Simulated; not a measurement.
**Re2Cl: one candidate structure**

Where does Re2Cl go from the start given, AlB2 type (P6/mmm, No. 191)?

Method: DFT PBE, scalar-relativistic, plane waves, PAW.

1 further run of the same task is left out (it didn't finish).

## 1. The system as given

The structure is hexagonal, space group P6/mmm (No. 191). The conventional cell has a = 3.798 Å, b = 3.798 Å, c = 4.100 Å, α = 90.00°, β = 90.00°, γ = 120.00°. Re (site symmetry -6m2) has 3 Re at 2.19 Å and 6 Cl at 3.00 Å as nearest neighbours. Around Cl (site symmetry 6/mmm) lie 12 Re at 3.00 Å.

Coordinates:

```
Re Cl
1.0
     3.79751    0.00000    0.00000
    -1.89875    3.28874    0.00000
     0.00000    0.00000    4.10030
Re Cl
2 1
Direct
  0.33333 0.66667 0.50000
  0.66667 0.33333 0.50000
  0.00000 0.00000 0.00000
```

## 2. A first look at the start

Input file input.yaml:

```yaml
crystal:
  lattice:
    - [3.7975065765, 0.0, 0.0]
    - [-1.8987532883, 3.2887371663, 0.0]
    - [0.0, 0.0, 4.1002977986]
  atoms:
    - { symbol: Re, position: [0.3333333333, 0.6666666667, 0.5], spin: 1.0 }
    - { symbol: Re, position: [0.6666666667, 0.3333333333, 0.5], spin: 1.0 }
    - { symbol: Cl, position: [0.0, 0.0, 0.0] }
basis:
  ecutwfc: 420
kpoints:
  mp_grid: { grid: [6, 6, 4] }
hamiltonian:
  xc: pbe
scf:
  occupations: { method: gaussian, width: 0.1 }
  lower_state_search: "off"
output:
  forces: true
  stress: true
  eigenvalues: true
  populations: true
magnetization:
  spin_polarized: true
```

Launch:

```console
dft run input.yaml --threads 1 --pin off --max-ram 2560MiB --backend cpu --events-out ev --progress --plain --runs-dir out
```

What it wrote, shortened:

```text
[...]
SCF converged after 16 iterations
Magnetization: -0.0000 μB (18.5000 up, 18.5000 down)
Absolute magnetization: 0.0000 μB (∫|ρ↑−ρ↓|, with the PAW one-centre terms)
Spin contamination: 0.0000 ħ² per cell (⟨S²⟩ above its minimum at these occupations)
Per-site moments (μB) at R_I (Å): [(-7.235204316718744e-7, 0.9044027207307775), (-7.235204313657294e-7, 0.9044027207307775), (2.2927659948005862e-7, 1.2381961895691171)]
Free energy (F): -22808.414237 eV
[...]
E sigma→0 (E₀):  -22808.406961 eV
Entropy (-TS):   -0.014551 eV (-4.850 meV/atom)
Fermi energy:    16.884121 eV
[...]
--- Forces (eV/Å), atoms counted from 1 ---
  atom   1  Re     0.00000000    -0.00000000    -0.00000000
  atom   2  Re    -0.00000000     0.00000000     0.00000000
  atom   3  Cl    -0.00000000     0.00000000     0.00000000
[...]
--- Stress (GPa, compression-positive) ---
       63.011353      -0.000000       0.000000
       -0.000000      63.011353       0.000000
        0.000000       0.000000      12.732737
  P = ⅓ Tr σ = 46.2518 GPa (462.518 kbar)
--- Band table (eV; the first three rows and the last of 42) ---
[... band rows left out ...]
[...]
--- Löwdin populations: 3 sites ---
  site symbol       q [e]    m [muB]
     0     Re     14.7779    -0.0000
     1     Re     14.7779    -0.0000
     2     Cl      7.2238     0.0000
  spilling = 0.005955 (of n_electrons = 37.000000)
```

Run time: 11 s. Hardware: 1 thread of Intel Xeon Platinum 8259CL at 2.50GHz (Skylake/Cascade Lake), shared host; peak memory 0.38 GiB.

Site by site:

```
atom  Löwdin electrons
 Re1             14.78
 Re2             14.78
 Cl3              7.22
```

The Löwdin counts miss 0.22 of the 37 electrons, which the atomic orbitals do not span, so they are no charges.

Read-out: pressure 46.3 GPa, largest force 0.00 eV/Å, gap on this mesh none (metal). Stress or forces are large, so a loose relaxation on a coarse mesh comes first.

## 3. Rough relaxation on the coarse mesh

Input file input.yaml:

```yaml
crystal:
  lattice:
    - [3.7975065765, 0.0, 0.0]
    - [-1.8987532883, 3.2887371663, 0.0]
    - [0.0, 0.0, 4.1002977986]
  atoms:
    - { symbol: Re, position: [0.3333333333, 0.6666666667, 0.5] }
    - { symbol: Re, position: [0.6666666667, 0.3333333333, 0.5] }
    - { symbol: Cl, position: [0.0, 0.0, 0.0] }
basis:
  ecutwfc: 420
kpoints:
  mp_grid: { grid: [6, 6, 4] }
hamiltonian:
  xc: pbe
scf:
  occupations: { method: gaussian, width: 0.1 }
  lower_state_search: "off"
output:
  forces: true
  stress: true
  eigenvalues: true
relax:
  adjacent_minimum: "off"
  f_tol: 0.04
  max_steps: 70
  cell: { stress_tol: 0.4 }
```

Launch:

```console
dft run input.yaml --threads 1 --pin off --max-ram 2560MiB --backend cpu --events-out ev --progress --plain --runs-dir out
```

What it wrote:

```text
Warning: RAYON_NUM_THREADS=1 ignored (pool sized by the plan → 1); use --threads N
Engine: dft, x86_64-unknown-linux-gnu
Pseudopotentials: kind: paw
Pseudopotential: Re, paw, valence charge 15, recommended cutoff 420 eV (normal), Re.paw
Pseudopotential: Cl, paw, valence charge 7, recommended cutoff 420 eV (normal), Cl.paw
Functional definition: PBE
  parameter kappa = 0.804
  parameter beta = 0.06672455060314922
  exchange = pbe_x(kappa = kappa, mu = beta*pi^2/3)
  correlation = pbe_c(beta = beta)
Crystal: 3 atoms, lattice volume = 51.209 Å³
Basis set: ecut = 420 eV, 1009 PW (Γ), exchange–correlation on 54×54×60 points (8 copies of the dense FFT grid, shifted against one another)
Bands: 23, of which v1, the nominal top of the filled ones, is band 19 counted from 1 (18 counted from 0)
Symmetry: 24 space group operations
Space group: P6/mmm (ITA 191), of the structure as read, at distance tolerance 3.7e-5 Å
k-points: 21 of 144
Non-local potential: Re, projectors of the file, l = 0: 3, l = 1: 2, l = 2: 2, l = 3: 1
Non-local potential: Cl, projectors of the file, l = 0: 2, l = 1: 2, l = 2: 2
PAW form: soft (Blöchl's): semilocal exchange-correlation on the pseudo side does not see the compensation charge
PAW one-centre angular grid: Re, 590 points (default); XC on 64 Gauss nodes
PAW one-centre angular grid: Cl, 110 points (default); XC on 64 Gauss nodes
Initial density: superposition of atomic densities (neutral atoms: chi_scale 0, normalization atom), corrected by the library's trained network
Initial wavefunctions: pseudopotential atomic-orbital guess
Functional: x = pbe(κ = 0.804, μ = 0.2195149727645171), c = pbe(β = 0.06672455060314922)
SCF iter   1: F=—  HF=-22808.655559 eV  |F-HF|=—  |Δ(HF+E_count)|=         —  Δρ=3.23e-2  dr2=6.91e-1  ethr=1.77e-3  ⟨swp⟩=5.2  Hψ=1989  notcnv=0
preconditioner: auto → Kerker (q_TF=auto, 2.584 Å⁻¹)  [metal: Δε(μ)=0.097 eV  Ē_g=7.252 eV  σ=0.100 eV  W_gap=0.47  n_scr=20 (ndim 8)  ℏωp=23.8 eV  f_vac=0.000  D(μ)=2.44/eV (n_scr^D=20)]
SCF iter   2: F=—  HF=-22808.514842 eV  |F-HF|=—  |Δ(HF+E_count)|=   1.41e-1  Δρ=1.92e-2  dr2=3.05e-1  ethr=1.77e-3  ⟨swp⟩=1.3  Hψ=657  notcnv=0
SCF iter   3: F=—  HF=-22808.416702 eV  |F-HF|=—  |Δ(HF+E_count)|=   9.81e-2  Δρ=5.30e-3  dr2=9.70e-3  ethr=8.25e-4  ⟨swp⟩=2.3  Hψ=800  notcnv=0  defer=1
SCF iter   4: F=—  HF=-22808.416375 eV  |F-HF|=—  |Δ(HF+E_count)|=   3.28e-4  Δρ=2.86e-3  dr2=7.66e-3  ethr=2.62e-5  ⟨swp⟩=2.6  Hψ=1064  notcnv=0  defer=1
SCF iter   5: F=—  HF=-22808.414279 eV  |F-HF|=—  |Δ(HF+E_count)|=   2.10e-3  Δρ=7.60e-4  dr2=4.87e-4  ethr=2.07e-5  ⟨swp⟩=2.0  Hψ=676  notcnv=0  defer=1
SCF iter   6: F=—  HF=-22808.414221 eV  |F-HF|=—  |Δ(HF+E_count)|=   5.82e-5  Δρ=9.61e-5  dr2=3.67e-6  ethr=1.32e-6  ⟨swp⟩=2.7  Hψ=704  notcnv=0  defer=1
SCF iter   7: F=—  HF=-22808.414236 eV  |F-HF|=—  |Δ(HF+E_count)|=   1.53e-5  Δρ=1.72e-5  dr2=1.42e-7  ethr=9.92e-9  ⟨swp⟩=2.0  Hψ=695  notcnv=0  defer=1
SCF iter   8: F=-22808.414236 eV  HF=-22808.414237 eV  |F-HF|=3.71e-9  |Δ(HF+E_count)|=   3.79e-8  Δρ=3.36e-6  dr2=6.94e-9  ethr=2.70e-10  ⟨swp⟩=5.0  Hψ=1894  notcnv=0
SCF 1 converged in 8 iterations: F = -22808.414236 eV  dr2 = 6.94e-9
relax step   1: F+E_penalty+E_count = -22808.41423650 eV  Δ(F+E_penalty+E_count) = +0.000e0 eV  max|allowed force component| = 2.961e-16 eV/Å  Δτ_max = 0.0000 Å  P = +46.252 GPa  Ω = 51.209 Å³  (8 SCF iters, dr2 threshold 1.00e-7 eV, accepted)
Crystal: 3 atoms, lattice volume = 56.908 Å³
Basis set: ecut = 420 eV, 1105 PW (Γ), exchange–correlation on 54×54×60 points (8 copies of the dense FFT grid, shifted against one another)
Initial density: handed on by an earlier stage of this run
Initial wavefunctions: those handed on with the density
iter 1 solved again at ethr=1.26e-3 eV; its pass at ethr=3.10e-3 eV (dr2=4.68e-1 eV) is discarded
SCF iter   1: F=—  HF=-22809.855829 eV  |F-HF|=—  |Δ(HF+E_count)|=         —  Δρ=1.69e-2  dr2=4.71e-1  ethr=1.26e-3  ⟨swp⟩=1.0  Hψ=2469  notcnv=0
preconditioner: auto → Kerker (q_TF=auto, 2.539 Å⁻¹)  [metal: Δε(μ)=0.078 eV  Ē_g=6.595 eV  σ=0.100 eV  W_gap=0.37  n_scr=20 (ndim 8)  ℏωp=22.6 eV  f_vac=0.000  D(μ)=3.49/eV (n_scr^D=28)]
SCF iter   2: F=—  HF=-22809.788625 eV  |F-HF|=—  |Δ(HF+E_count)|=   6.72e-2  Δρ=9.96e-3  dr2=1.76e-1  ethr=1.26e-3  ⟨swp⟩=1.1  Hψ=486  notcnv=0
SCF iter   3: F=—  HF=-22809.747869 eV  |F-HF|=—  |Δ(HF+E_count)|=   4.08e-2  Δρ=2.49e-3  dr2=4.10e-3  ethr=4.75e-4  ⟨swp⟩=2.0  Hψ=726  notcnv=0  defer=2
SCF iter   4: F=—  HF=-22809.747617 eV  |F-HF|=—  |Δ(HF+E_count)|=   2.52e-4  Δρ=5.45e-4  dr2=1.94e-4  ethr=1.11e-5  ⟨swp⟩=2.5  Hψ=703  notcnv=0  defer=2
SCF iter   5: F=—  HF=-22809.747670 eV  |F-HF|=—  |Δ(HF+E_count)|=   5.25e-5  Δρ=1.98e-4  dr2=1.89e-5  ethr=5.25e-7  ⟨swp⟩=2.4  Hψ=684  notcnv=0  defer=2
SCF iter   6: F=—  HF=-22809.747676 eV  |F-HF|=—  |Δ(HF+E_count)|=   6.46e-6  Δρ=4.74e-5  dr2=1.90e-6  ethr=5.11e-8  ⟨swp⟩=2.3  Hψ=699  notcnv=0  defer=2
SCF iter   7: F=-22809.747677 eV  HF=-22809.747677 eV  |F-HF|=5.82e-9  |Δ(HF+E_count)|=   8.74e-7  Δρ=1.32e-5  dr2=1.48e-7  ethr=8.11e-10  ⟨swp⟩=5.4  Hψ=1947  notcnv=0
SCF 2 converged in 7 iterations: F = -22809.747677 eV  dr2 = 1.48e-7
relax step   2: F+E_penalty+E_count = -22809.74767732 eV  Δ(F+E_penalty+E_count) = -1.333e0 eV  max|allowed force component| = 8.635e-17 eV/Å  Δτ_max = 0.0000 Å  P = +16.776 GPa  Ω = 56.908 Å³  energy of the carried Pulay correction = -3.009e-3 eV  (7 SCF iters, dr2 threshold 3.00e-7 eV, accepted)
Crystal: 3 atoms, lattice volume = 60.874 Å³
Basis set: ecut = 420 eV, 1191 PW (Γ), exchange–correlation on 54×54×60 points (8 copies of the dense FFT grid, shifted against one another)
iter 1 solved again at ethr=5.69e-4 eV; its pass at ethr=3.10e-3 eV (dr2=2.11e-1 eV) is discarded
SCF iter   1: F=—  HF=-22810.087201 eV  |F-HF|=—  |Δ(HF+E_count)|=         —  Δρ=1.09e-2  dr2=2.12e-1  ethr=5.69e-4  ⟨swp⟩=1.0  Hψ=2405  notcnv=0
preconditioner: auto → Kerker (q_TF=auto, 2.511 Å⁻¹)  [metal: Δε(μ)=0.086 eV  Ē_g=6.096 eV  σ=0.100 eV  W_gap=0.45  n_scr=20 (ndim 8)  ℏωp=21.8 eV  f_vac=0.000  D(μ)=4.30/eV (n_scr^D=58)]
SCF iter   2: F=—  HF=-22810.057911 eV  |F-HF|=—  |Δ(HF+E_count)|=   2.93e-2  Δρ=6.26e-3  dr2=7.72e-2  ethr=5.69e-4  ⟨swp⟩=1.0  Hψ=483  notcnv=0
preconditioner: auto → Resta (q_TF=auto, 2.511 Å⁻¹)  ε∞=14.0  [insulator: Δε(μ)=0.117 eV  Ē_g=6.054 eV  σ=0.100 eV  W_gap=0.59  n_scr=20 (ndim 8)  ℏωp=21.8 eV  f_vac=0.000  D(μ)=4.31/eV (n_scr^D=58)  ε∞_Penn≈14.0]
SCF iter   3: F=—  HF=-22810.040428 eV  |F-HF|=—  |Δ(HF+E_count)|=   1.75e-2  Δρ=1.40e-3  dr2=1.84e-3  ethr=2.09e-4  ⟨swp⟩=2.0  Hψ=597  notcnv=0
SCF iter   4: F=—  HF=-22810.040222 eV  |F-HF|=—  |Δ(HF+E_count)|=   2.07e-4  Δρ=3.28e-4  dr2=5.31e-5  ethr=4.98e-6  ⟨swp⟩=2.0  Hψ=784  notcnv=0
SCF iter   5: F=—  HF=-22810.040240 eV  |F-HF|=—  |Δ(HF+E_count)|=   1.83e-5  Δρ=7.80e-5  dr2=3.47e-6  ethr=1.44e-7  ⟨swp⟩=2.1  Hψ=675  notcnv=0
SCF iter   6: F=-22810.040243 eV  HF=-22810.040243 eV  |F-HF|=1.20e-7  |Δ(HF+E_count)|=   3.22e-6  Δρ=1.77e-5  dr2=2.27e-7  ethr=8.11e-10  ⟨swp⟩=5.4  Hψ=1948  notcnv=0
SCF 3 converged in 6 iterations: F = -22810.040243 eV  dr2 = 2.27e-7
relax step   3: F+E_penalty+E_count = -22810.04024318 eV  Δ(F+E_penalty+E_count) = -2.926e-1 eV  max|allowed force component| = 4.071e-16 eV/Å  Δτ_max = 0.0000 Å  P = +4.312 GPa  Ω = 60.874 Å³  energy of the carried Pulay correction = -4.923e-3 eV  (6 SCF iters, dr2 threshold 3.00e-7 eV, accepted)
Crystal: 3 atoms, lattice volume = 62.467 Å³
iter 1 solved again at ethr=8.52e-5 eV; its pass at ethr=3.10e-3 eV (dr2=3.15e-2 eV) is discarded
SCF iter   1: F=—  HF=-22810.072593 eV  |F-HF|=—  |Δ(HF+E_count)|=         —  Δρ=4.12e-3  dr2=3.11e-2  ethr=8.52e-5  ⟨swp⟩=1.0  Hψ=2357  notcnv=0
preconditioner: auto → Kerker (q_TF=auto, 2.500 Å⁻¹)  [metal: Δε(μ)=0.083 eV  Ē_g=5.879 eV  σ=0.100 eV  W_gap=0.44  n_scr=20 (ndim 8)  ℏωp=21.5 eV  f_vac=0.000  D(μ)=4.57/eV (n_scr^D=58)]
SCF iter   2: F=—  HF=-22810.068340 eV  |F-HF|=—  |Δ(HF+E_count)|=   4.25e-3  Δρ=2.38e-3  dr2=1.15e-2  ethr=8.41e-5  ⟨swp⟩=1.0  Hψ=483  notcnv=0
SCF iter   3: F=—  HF=-22810.065775 eV  |F-HF|=—  |Δ(HF+E_count)|=   2.56e-3  Δρ=5.47e-4  dr2=2.79e-4  ethr=3.10e-5  ⟨swp⟩=2.0  Hψ=605  notcnv=0
SCF iter   4: F=—  HF=-22810.065731 eV  |F-HF|=—  |Δ(HF+E_count)|=   4.39e-5  Δρ=1.11e-4  dr2=7.33e-6  ethr=7.55e-7  ⟨swp⟩=2.2  Hψ=642  notcnv=0
SCF iter   5: F=—  HF=-22810.065736 eV  |F-HF|=—  |Δ(HF+E_count)|=   4.54e-6  Δρ=2.86e-5  dr2=5.18e-7  ethr=1.98e-8  ⟨swp⟩=2.0  Hψ=688  notcnv=0
SCF iter   6: F=-22810.065736 eV  HF=-22810.065736 eV  |F-HF|=2.41e-8  |Δ(HF+E_count)|=   4.55e-7  Δρ=7.75e-6  dr2=4.61e-8  ethr=8.11e-10  ⟨swp⟩=5.0  Hψ=1881  notcnv=0
SCF 4 converged in 6 iterations: F = -22810.065736 eV  dr2 = 4.61e-8
relax step   4: F+E_penalty+E_count = -22810.06573625 eV  Δ(F+E_penalty+E_count) = -2.549e-2 eV  max|allowed force component| = 3.577e-16 eV/Å  Δτ_max = 0.0000 Å  P = +0.651 GPa  Ω = 62.467 Å³  energy of the carried Pulay correction = -5.655e-3 eV  (6 SCF iters, dr2 threshold 3.00e-7 eV, accepted)
Crystal: 3 atoms, lattice volume = 62.855 Å³
iter 1 solved again at ethr=4.94e-6 eV; its pass at ethr=3.10e-3 eV (dr2=1.83e-3 eV) is discarded
SCF iter   1: F=—  HF=-22810.066658 eV  |F-HF|=—  |Δ(HF+E_count)|=         —  Δρ=9.91e-4  dr2=1.72e-3  ethr=4.94e-6  ⟨swp⟩=2.4  Hψ=2250  notcnv=0
preconditioner: auto → Kerker (q_TF=auto, 2.498 Å⁻¹)  [metal: Δε(μ)=0.055 eV  Ē_g=5.816 eV  σ=0.100 eV  W_gap=0.30  n_scr=20 (ndim 8)  ℏωp=21.5 eV  f_vac=0.000  D(μ)=4.74/eV (n_scr^D=58)]
SCF iter   2: F=—  HF=-22810.066426 eV  |F-HF|=—  |Δ(HF+E_count)|=   2.33e-4  Δρ=5.62e-4  dr2=6.11e-4  ethr=4.65e-6  ⟨swp⟩=1.0  Hψ=483  notcnv=0
SCF iter   3: F=—  HF=-22810.066282 eV  |F-HF|=—  |Δ(HF+E_count)|=   1.44e-4  Δρ=1.21e-4  dr2=1.98e-5  ethr=1.65e-6  ⟨swp⟩=2.0  Hψ=576  notcnv=0
SCF iter   4: F=—  HF=-22810.066273 eV  |F-HF|=—  |Δ(HF+E_count)|=   9.29e-6  Δρ=2.83e-5  dr2=3.93e-7  ethr=5.36e-8  ⟨swp⟩=2.0  Hψ=607  notcnv=0
iter 5 did not close the SCF: its close was put off for the readings that it lacked (scf_convergence_deferred on its scf_iter line)
SCF iter   5: F=-22810.066273 eV  HF=-22810.066273 eV  |F-HF|=8.71e-9  |Δ(HF+E_count)|=   1.56e-7  Δρ=4.75e-6  dr2=1.53e-8  ethr=1.06e-9  ⟨swp⟩=2.0  Hψ=661  notcnv=0
SCF iter   6: F=-22810.066273 eV  HF=-22810.066273 eV  |F-HF|=6.77e-10  |Δ(HF+E_count)|=   1.07e-8  Δρ=1.33e-6  dr2=1.11e-9  ethr=4.14e-11  ⟨swp⟩=1.1  Hψ=1293  notcnv=0
SCF 5 converged in 6 iterations: F = -22810.066273 eV  dr2 = 1.11e-9
relax step   5: F+E_penalty+E_count = -22810.06627288 eV  Δ(F+E_penalty+E_count) = -5.366e-4 eV  max|allowed force component| = 2.467e-16 eV/Å  Δτ_max = 0.0000 Å  P = +0.003 GPa  Ω = 62.855 Å³  energy of the carried Pulay correction = -5.830e-3 eV  (6 SCF iters, dr2 threshold 3.00e-7 eV, accepted)
Basis set: ecut = 420 eV, 1191 PW (Γ), exchange–correlation on 60×60×60 points (8 copies of the dense FFT grid, shifted against one another)
Initial wavefunctions: pseudopotential atomic-orbital guess (no wavefunctions were taken with the density)
iter 1 solved again at ethr=3.84e-7 eV; its pass at ethr=3.10e-3 eV (dr2=1.42e-4 eV) is discarded
SCF iter   1: F=—  HF=-22810.075939 eV  |F-HF|=—  |Δ(HF+E_count)|=         —  Δρ=4.36e-4  dr2=1.41e-5  ethr=3.84e-7  ⟨swp⟩=3.0  Hψ=3112  notcnv=0
preconditioner: auto → Kerker (q_TF=auto, 2.498 Å⁻¹)  [metal: Δε(μ)=0.051 eV  Ē_g=5.805 eV  σ=0.100 eV  W_gap=0.28  n_scr=20 (ndim 8)  ℏωp=21.5 eV  f_vac=0.000  D(μ)=4.74/eV (n_scr^D=58)]
SCF iter   2: F=—  HF=-22810.076008 eV  |F-HF|=—  |Δ(HF+E_count)|=   6.91e-5  Δρ=2.31e-4  dr2=4.04e-6  ethr=3.81e-8  ⟨swp⟩=1.6  Hψ=709  notcnv=0
SCF iter   3: F=—  HF=-22810.076028 eV  |F-HF|=—  |Δ(HF+E_count)|=   1.93e-5  Δρ=1.02e-5  dr2=3.15e-8  ethr=1.09e-8  ⟨swp⟩=2.2  Hψ=841  notcnv=0
SCF iter   4: F=—  HF=-22810.076027 eV  |F-HF|=—  |Δ(HF+E_count)|=   1.17e-6  Δρ=1.66e-6  dr2=3.38e-9  ethr=8.50e-11  ⟨swp⟩=1.9  Hψ=786  notcnv=0
iter 5 did not close the SCF: its close was put off for the readings that it lacked (scf_convergence_deferred on its scf_iter line)
SCF iter   5: F=-22810.076027 eV  HF=-22810.076027 eV  |F-HF|=1.38e-10  |Δ(HF+E_count)|=  2.91e-10  Δρ=5.63e-7  dr2=4.54e-10  ethr=9.15e-12  ⟨swp⟩=1.0  Hψ=484  notcnv=0
SCF iter   6: F=-22810.076027 eV  HF=-22810.076027 eV  |F-HF|=0.00e0  |Δ(HF+E_count)|=  3.27e-11  Δρ=1.32e-7  dr2=1.43e-11  ethr=1.23e-12  ⟨swp⟩=2.0  Hψ=1389  notcnv=0
SCF 6 converged in 6 iterations: F = -22810.076027 eV  dr2 = 1.43e-11
relax step   6: F+E_penalty+E_count = -22810.07602661 eV  Δ(F+E_penalty+E_count) = -9.754e-3 eV  max|allowed force component| = 1.974e-16 eV/Å  Δτ_max = 0.0000 Å  P = +0.187 GPa  Ω = 62.855 Å³  stress off target by 1.98e-1 GPa  SCF on the basis re-selected at this cell (its energy is not comparable with the rows above)  (6 SCF iters)
basis re-selected at this cell: Δ(F+E_penalty+E_count) = -9.754e-3 eV, ΔP = +0.184 GPa vs the last step (what re-selecting the basis moved, of the pressure what is left beyond the Pulay correction that the steps carried, after the strain that the cell walked since its last selection, with what the two solves' SCF thresholds leave and, on support functions, any second-order correction that the steps lacked; it is no measure of the basis error at this ecutwfc). The dense FFT grid was sized anew with the basis: this SCF ran on 30×30×30 points, the steps before it on 27×27×30, so part of this shift can come from that change (see relax.cell in the input reference). This SCF's stress stands 1.98e-1 GPa from its target on what of the cell is left free (relax.cell.stress_tol is 4.00e-1 GPa) and its largest allowed force component is 1.97e-16 eV/Å (relax.f_tol is 4.00e-2 eV/Å): within both
SCF converged after 6 iterations
Free energy (F): -22810.076027 eV
Harris-Foulkes:  -22810.076027 eV  (|F-HF|=0.00e0)
Internal energy: -22810.052325 eV  (E = F + TS)
E sigma→0 (E₀):  -22810.064176 eV
Entropy (-TS):   -0.023702 eV (-7.901 meV/atom)
Fermi energy:    12.691463 eV
--- Per-component energies (eV) ---
  E_band       = -446.889496
  E_kinetic    = 1236.109409
  E_local      = -3037.604125  (includes V_loc(G=0)·N_el)
  E_nonlocal   = 136.544367
  E_hartree    = 1112.598304
  E_xc         = -907.727492
  E_vxc        = -720.727245  (∫ρ·V_xc dr)
  E_paw        = -17979.567564  (= ΣΔE_a)
  E_vpaw       = -286.408412  (= ΣTr[D̂ρ^β])
  E_aug_tail   = -0.000068  (compensation charges beyond the density's cutoff)
  E_ewald      = -3370.405155
  E_smearing   = -0.023702  (= −TS)
  E_closure    = 0.000000  (closes the sum)
  Σ components = -22810.076027   (vs F -22810.076027, Δ=0.00e0)
--- Forces (eV/Å), atoms counted from 1 ---
  atom   1  Re     0.00000000    -0.00000000    -0.00000000
  atom   2  Re    -0.00000000     0.00000000     0.00000000
  atom   3  Cl     0.00000000     0.00000000     0.00000000
  max |Σ_I F_I| component: 7.40e-17 eV/Å
--- Stress (GPa, compression-positive) ---
        0.197863      -0.000000       0.000000
        0.000000       0.197863      -0.000000
        0.000000      -0.000000       0.165688
  P = ⅓ Tr σ = 0.1871 GPa (1.871 kbar)
--- Band table (eV; the first three rows and the last of 21) ---
  k-point 0: bands = ["-67.3637", "-67.0421", "-29.9593", "-29.9593", "-29.2781", "-28.8824", "-28.4949", "-28.4949", "-3.5981", "6.9260", "8.0988", "8.3172", "8.3172", "10.1272", "10.3262", "10.3262", "11.3884", "11.3884", "11.9940", "11.9940", "13.4126", "13.8285", "13.8285"]
  k-point 1: bands = ["-67.3637", "-67.0421", "-29.9592", "-29.9592", "-29.2803", "-28.8837", "-28.4948", "-28.4948", "-3.5090", "5.6451", "8.4557", "8.4557", "9.3259", "10.1373", "10.1373", "11.0038", "11.3743", "11.3743", "11.4215", "11.4215", "13.8153", "14.3758", "14.3758"]
  k-point 2: bands = ["-67.3636", "-67.0421", "-29.9591", "-29.9591", "-29.2826", "-28.8849", "-28.4948", "-28.4948", "-3.4156", "4.9495", "8.6288", "8.6288", "9.8594", "9.9700", "9.9700", "10.8738", "10.8738", "11.4446", "11.4446", "13.0565", "14.0151", "14.3014", "14.7689"]
  k-point 20: bands = ["-67.2045", "-67.2045", "-30.1408", "-29.2376", "-29.2376", "-29.0854", "-29.0854", "-28.2817", "-3.3083", "6.2250", "7.4533", "7.4533", "9.3949", "9.3949", "9.4266", "9.5387", "12.6101", "12.6101", "12.7592", "12.7592", "14.0388", "14.0388", "15.4962"]
--- Relaxed structure (5 steps of the walk, 5 accepted, 1 SCFs on fresh bases) ---
  F+E_penalty+E_count = -22810.07602661 eV   max|allowed force component| = 1.974e-16 eV/Å   (the final SCF, on the basis selected at the relaxed cell)
  cell:  # Å, volume = 62.8549 Å³
    - [4.139132740416264, 3.146450125777323e-11, 8.652568628243756e-18]
    - [-2.0695663702353806, 3.584594102820653, -4.326284314178842e-18]
    - [9.342474432593186e-18, -2.61387988253132e-33, 4.236329511705813]
  atoms:
    - { symbol: Re, position: [0.3333333333333332, 0.6666666666666665, 0.5] }
    - { symbol: Re, position: [0.6666666666666665, 0.33333333333333326, 0.5] }
    - { symbol: Cl, position: [-7.679109500239293e-34, -6.506820253530857e-35, -2.967364920549937e-67] }
```

It took 14 s on 1 thread of Intel Xeon Platinum 8259CL at 2.50GHz (Skylake/Cascade Lake), shared host; peak memory 0.4 GiB.

The steps of the relaxation:

| step | energy from step 1 (eV/cell) | largest force component (eV/Å) | pressure (GPa) | volume (Å³) |
| --- | --- | --- | --- | --- |
| 1 | 0.0000 | 0.0000 | 46.25 | 51.21 |
| 2 | -1.3334 | 0.0000 | 16.78 | 56.91 |
| 3 | -1.6260 | 0.0000 | 4.31 | 60.87 |
| 4 | -1.6515 | 0.0000 | 0.65 | 62.47 |
| 5 | -1.6520 | 0.0000 | 0.00 | 62.85 |
| 6 | -1.6618 | 0.0000 | 0.19 | 62.85 |

Step 1 is the start. Step 6 repeats the geometry before it on a plane-wave basis chosen anew for that cell, so its energy need not be comparable with the rows above.

|  | before | after | change |
| --- | --- | --- | --- |
| a (Å) | 3.798 | 4.139 | +9.0 % |
| b (Å) | 3.798 | 4.139 | +9.0 % |
| c (Å) | 4.100 | 4.236 | +3.3 % |
| volume (Å³/atom) | 17.07 | 20.95 | +22.7 % |
| shortest distance (Å) | 2.192 | 2.390 | +9.0 % |
| space group (0.01 Å) | P6/mmm | P6/mmm | same |


The run keeps the 24 symmetry operations of the start, so it could not have lowered the symmetry.

(Part 1 of 2 ends here.)
